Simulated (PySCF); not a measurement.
**C5H7N2O+: NMR shifts at several levels of theory**

Aim: compute the NMR shifts of C5H7N2O+ (`C[n+]1cc[n+]([O-])cc1`) at several levels, and see how far they spread and what each costs.

Programs: PySCF 2.14.0, with density-fitted response routines of our own. Each step states its level of theory. These are calculated values for one molecule in the gas phase, unless marked as measured. Atoms are numbered from 0 throughout.

## (1) The starting structure

15 atoms, charge 1, multiplicity 1; geometry from: GFN2-xTB.

Bonds of the start (Å): C0–N1 1.44, N1–C2 1.35, C2–C3 1.36, C3–N4 1.37, N4–O5 1.22, N4–C6 1.37, C6–C7 1.36, C7–N1 1.35, C0–H8 1.09, C0–H9 1.09, C0–H10 1.09, C2–H11 1.08, C3–H12 1.08, C6–H13 1.08, C7–H14 1.08.

## (2) Relaxing the molecule at PBE0-D3(BJ)/def2-SVP

What the job is given:

```
{"job": {"xc": "PBE0", "basis": "def2-SVP", "d3": "d3bj", "grid": 1, "kind": "geom"}, "charge": 1, "multiplicity": 1}
C     -2.788430    -0.296960    -0.162210
N     -1.357350    -0.143800    -0.066500
C     -0.554150    -1.208010     0.114810
C      0.799570    -1.076040     0.187500
N      1.407230     0.149730     0.077150
O      2.614480     0.279170     0.147930
C      0.571830     1.221450    -0.115830
C     -0.779610     1.066470    -0.185480
H     -3.116870    -1.150680     0.428970
H     -3.082500    -0.459040    -1.201880
H     -3.290250     0.598350     0.198050
H     -1.015350    -2.181300     0.203180
H      1.458620    -1.919450     0.337380
H      1.051680     2.185810    -0.204620
H     -1.422080     1.921820    -0.338540
```

What it wrote:

```text
step   0  E = -378.45770646  max force = 0.010453
step   1  E = -378.45868724  max force = 0.010035
step   2  E = -378.45849846  max force = 0.009150
step   3  E = -378.45904473  max force = 0.001695
step   4  E = -378.45897940  max force = 0.003790
step   5  E = -378.45906116  max force = 0.001116
step   6  E = -378.45907111  max force = 0.000519
step   7  E = -378.45907254  max force = 0.000261
optimisation converged
```

It took 36 s on 8 threads of Intel Xeon Platinum 8488C (Sapphire Rapids), shared host.

Step by step: (the energy doesn't fall at every step)

```
step  energy from step 0 (eV)  largest force component (eV/Å)
   0                   0.0000                          0.5375
   1                  -0.0267                          0.5160
   2                  -0.0216                          0.4705
   3                  -0.0364                          0.0872
   4                  -0.0346                          0.1949
   5                  -0.0369                          0.0574
   6                  -0.0371                          0.0267
   7                  -0.0372                          0.0134
```

Distances of close pairs at the start and the end, largest changes first:

```
  bond  before (Å)  after (Å)  change (Å)
 C0–N1       1.442      1.466      +0.023
 N4–C6       1.372      1.385      +0.013
 C3–N4       1.373      1.385      +0.013
C7–H14       1.081      1.092      +0.011
C2–H11       1.081      1.092      +0.011
C6–H13       1.081      1.090      +0.009
C3–H12       1.081      1.090      +0.009
C0–H10       1.088      1.096      +0.008
```

The final coordinates are the input of the step that follows.

```
                         at the end point                value
  point group (found at 0.08 Å tolerance)                   Cs
rotational constants (GHz, main isotopes)  5.823, 1.568, 1.245
```

## (3) Nuclear shieldings: PBE0/pcSseg-2

What the job is given:

```
{"job": {"kind": "nmr", "xc": "PBE0", "basis": "pcSseg-2", "pop": false}, "charge": 1, "multiplicity": 1}
C     -2.807653    -0.295741    -0.179998
N     -1.355345    -0.139606    -0.060516
C     -0.555893    -1.214954     0.123473
C      0.802135    -1.096005     0.194289
N      1.407345     0.144189     0.075546
O      2.615418     0.268131     0.136701
C      0.577362     1.237133    -0.112614
C     -0.776746     1.077265    -0.177945
H     -3.130273    -1.152734     0.422676
H     -3.080745    -0.458886    -1.232691
H     -3.301192     0.608718     0.194298
H     -1.034005    -2.191915     0.216017
H      1.483275    -1.933668     0.345613
H      1.085172     2.198060    -0.197926
H     -1.432035     1.937534    -0.327014
```

With the program's defaults for keys left out, this is: GIAO PBE0/pcSseg-2 NMR shielding, non-relativistic, gas phase.

What it wrote:

```text
coarse grid: 12984 points
cycle   1  E = -378.6736042849  dE =  1.966e+00  |g| = 9.397e-01  |ddm| = 2.821e+00
cycle   2  E = -377.3405218040  dE =  1.333e+00  |g| = 2.571e+00  |ddm| = 4.524e+00
cycle   3  E = -378.8235127248  dE = -1.483e+00  |g| = 3.691e-01  |ddm| = 3.597e+00
cycle   4  E = -378.8389345591  dE = -1.542e-02  |g| = 2.774e-01  |ddm| = 4.330e-01
cycle   5  E = -378.8567777215  dE = -1.784e-02  |g| = 6.031e-02  |ddm| = 2.075e-01
cycle   6  E = -378.8573254204  dE = -5.477e-04  |g| = 2.785e-02  |ddm| = 4.289e-02
cycle   7  E = -378.8575037129  dE = -1.783e-04  |g| = 7.918e-03  |ddm| = 1.744e-02
cycle   8  E = -378.8575172887  dE = -1.358e-05  |g| = 1.852e-03  |ddm| = 1.007e-02
cycle   9  E = -378.8575181253  dE = -8.366e-07  |g| = 2.580e-04  |ddm| = 2.163e-03
final grid: 126840 points
cycle  10  E = -378.8600567859  dE = -1.012e-04  |g| = 1.194e-02  |ddm| = 6.202e-02
cycle  11  E = -378.8599133244  dE =  1.435e-04  |g| = 2.888e-02  |ddm| = 3.026e-02
cycle  12  E = -378.8600835751  dE = -1.703e-04  |g| = 3.548e-03  |ddm| = 2.693e-02
cycle  13  E = -378.8600864137  dE = -2.839e-06  |g| = 9.254e-04  |ddm| = 3.648e-03
cycle  14  E = -378.8600865716  dE = -1.579e-07  |g| = 3.463e-04  |ddm| = 7.234e-04
cycle  15  E = -378.8600866003  dE = -2.872e-08  |g| = 9.074e-05  |ddm| = 2.519e-04
cycle  16  E = -378.8600866019  dE = -1.598e-09  |g| = 3.574e-05  |ddm| = 6.538e-05
cycle  17  E = -378.8600866022  dE = -2.763e-10  |g| = 6.515e-06  |ddm| = 2.902e-05
converged SCF energy = -378.8600866022

GIAO shielding tensors (ppm)
atom      isotropic    diamagn.    paramagn.     s11        s22        s33       span
  0 C      135.146     239.529    -104.383    101.597    118.884    184.957     83.360
  1 N       66.025     322.958    -256.933    -59.197     32.339    224.933    284.130
  2 C       34.142     259.211    -225.069    -63.317     31.470    134.273    197.590
  3 C       32.762     258.253    -225.490    -48.804     24.391    122.700    171.504
  4 N     -113.181     308.912    -422.094   -245.214   -231.082    136.752    381.966
  5 O     -383.455     386.923    -770.377  -1095.276   -288.224    233.136   1328.413
  6 C       32.787     258.254    -225.467    -48.728     24.345    122.743    171.470
  7 C       34.158     259.226    -225.068    -63.304     31.421    134.355    197.659
  8 H       27.233      26.608       0.625     23.052     26.310     32.337      9.285
  9 H       26.965      26.197       0.768     24.109     24.141     32.645      8.536
 10 H       27.231      26.604       0.627     23.052     26.301     32.339      9.287
 11 H       23.135      30.686      -7.551     19.735     21.929     27.742      8.008
 12 H       22.716      30.280      -7.564     20.512     22.325     25.313      4.801
 13 H       22.719      30.281      -7.563     20.513     22.331     25.312      4.800
 14 H       23.133      30.684      -7.552     19.734     21.927     27.738      8.005
```

It took 56 s on 8 threads of Intel Xeon Platinum 8488C (Sapphire Rapids), shared host.

The references, computed at this level on geometries of the same kind, shield at (ppm): 1H TMS 31.25, 13C TMS 184.1, 15N NH3 261.7, 17O H2O 328.2. Their shielding less the atom's gives the shift. The references are single molecules in the gas phase, so shifts against H2O, NH3, PH3, H3PO4 or CFCl3 are not on the usual liquid scales and can be off by tens of ppm. Atoms listed in one row are averaged.

```
      atoms                                         environment  σ (ppm)  δ (ppm)
     C3, C6                 aromatic CH next to a ring nitrogen     32.8    151.4
     C2, C7                 aromatic CH next to a ring nitrogen     34.1    150.0
         C0                           methyl carbon bonded to N    135.1     49.0
   H12, H13  hydrogen on an aromatic CH next to a ring nitrogen    22.72     8.53
   H11, H14  hydrogen on an aromatic CH next to a ring nitrogen    23.13     8.11
H8, H9, H10             hydrogen on a methyl carbon bonded to N    27.14     4.10
         N4                              cationic ring nitrogen   -113.2    374.9
         N1                              cationic ring nitrogen     66.0    195.7
         O5                                  oxygen bonded to N   -383.5    711.6
```

Ring of atoms N1, C2, C3, N4, C6, C7: NICS(0) -3.8, NICS(1) -5.6, NICS(1)zz -15.3 ppm (means of both faces).

## (4) Nuclear shieldings: PBE/pcSseg-2

The job, as its differences from that of step 3:

```diff
@@ -1,2 +1,2 @@
-{"job": {"kind": "nmr", "xc": "PBE0", "basis": "pcSseg-2", "pop": false}, "charge": 1, "multiplicity": 1}
+{"job": {"kind": "nmr", "xc": "PBE", "basis": "pcSseg-2", "pop": false}, "charge": 1, "multiplicity": 1}
 C     -2.807653    -0.295741    -0.179998
```

Level: GIAO PBE/pcSseg-2 NMR shielding, non-relativistic, gas phase.

What it wrote:

```text
coarse grid: 12984 points
cycle   1  E = -378.6623912482  dE =  1.654e+00  |g| = 9.835e-01  |ddm| = 2.808e+00
cycle   2  E = -374.4307500124  dE =  4.232e+00  |g| = 3.302e+00  |ddm| = 2.731e+00
cycle   3  E = -378.4728350332  dE = -4.042e+00  |g| = 1.195e+00  |ddm| = 2.715e+00
cycle   4  E = -378.8271766773  dE = -3.543e-01  |g| = 3.339e-01  |ddm| = 6.540e-01
cycle   5  E = -378.8074100019  dE =  1.977e-02  |g| = 4.326e-01  |ddm| = 2.715e-01
cycle   6  E = -378.8478270907  dE = -4.042e-02  |g| = 1.700e-01  |ddm| = 2.377e-01
cycle   7  E = -378.8528922746  dE = -5.065e-03  |g| = 6.049e-02  |ddm| = 1.547e-01
cycle   8  E = -378.8536478127  dE = -7.555e-04  |g| = 3.116e-02  |ddm| = 4.695e-02
cycle   9  E = -378.8538164217  dE = -1.686e-04  |g| = 1.409e-02  |ddm| = 2.210e-02
cycle  10  E = -378.8538685921  dE = -5.217e-05  |g| = 2.304e-03  |ddm| = 1.062e-02
cycle  11  E = -378.8538697013  dE = -1.109e-06  |g| = 8.178e-04  |ddm| = 3.226e-03
final grid: 126840 points
cycle  12  E = -378.8607717562  dE = -1.165e-04  |g| = 2.226e-02  |ddm| = 8.818e-02
cycle  13  E = -378.8590884753  dE =  1.683e-03  |g| = 8.868e-02  |ddm| = 8.125e-02
cycle  14  E = -378.8608304716  dE = -1.742e-03  |g| = 1.328e-02  |ddm| = 8.078e-02
cycle  15  E = -378.8608750038  dE = -4.453e-05  |g| = 3.260e-03  |ddm| = 1.152e-02
cycle  16  E = -378.8608768703  dE = -1.867e-06  |g| = 1.076e-03  |ddm| = 2.641e-03
cycle  17  E = -378.8608771879  dE = -3.176e-07  |g| = 3.137e-04  |ddm| = 9.848e-04
cycle  18  E = -378.8608772090  dE = -2.106e-08  |g| = 9.175e-05  |ddm| = 2.357e-04
cycle  19  E = -378.8608772109  dE = -1.946e-09  |g| = 2.789e-05  |ddm| = 7.247e-05
cycle  20  E = -378.8608772111  dE = -1.741e-10  |g| = 6.652e-06  |ddm| = 2.216e-05
converged SCF energy = -378.8608772111

GIAO shielding tensors (ppm)
atom      isotropic    diamagn.    paramagn.     s11        s22        s33       span
  0 C      129.288     239.913    -110.626     94.560    112.291    181.012     86.451
  1 N       61.950     321.199    -259.249    -56.024     27.258    214.616    270.640
  2 C       32.824     259.150    -226.326    -60.813     31.886    127.400    188.213
  3 C       29.368     257.863    -228.494    -48.673     21.492    115.286    163.959
  4 N      -95.492     308.867    -404.359   -206.398   -203.150    123.074    329.472
  5 O     -375.703     387.460    -763.163  -1088.052   -259.595    220.538   1308.589
  6 C       29.392     257.863    -228.471    -48.600     21.447    115.329    163.929
  7 C       32.839     259.165    -226.326    -60.804     31.834    127.486    188.290
  8 H       27.225      26.824       0.401     23.282     26.346     32.047      8.764
  9 H       26.916      26.377       0.539     24.191     24.207     32.349      8.158
 10 H       27.223      26.820       0.402     23.282     26.336     32.049      8.767
 11 H       23.259      30.900      -7.641     20.100     21.899     27.778      7.678
 12 H       22.915      30.407      -7.492     21.083     22.305     25.357      4.274
 13 H       22.917      30.408      -7.491     21.084     22.310     25.356      4.273
 14 H       23.257      30.898      -7.642     20.099     21.896     27.774      7.675
```

Run time: 38 s. Hardware: 8 threads of Intel Xeon Platinum 8488C (Sapphire Rapids), shared host.

This run: δ C3 150.0, C2 146.6, C0 50.1, N4 356.5, H12 8.26, H11 7.92 ppm (means over like atoms).

[end of part 1 of 2]
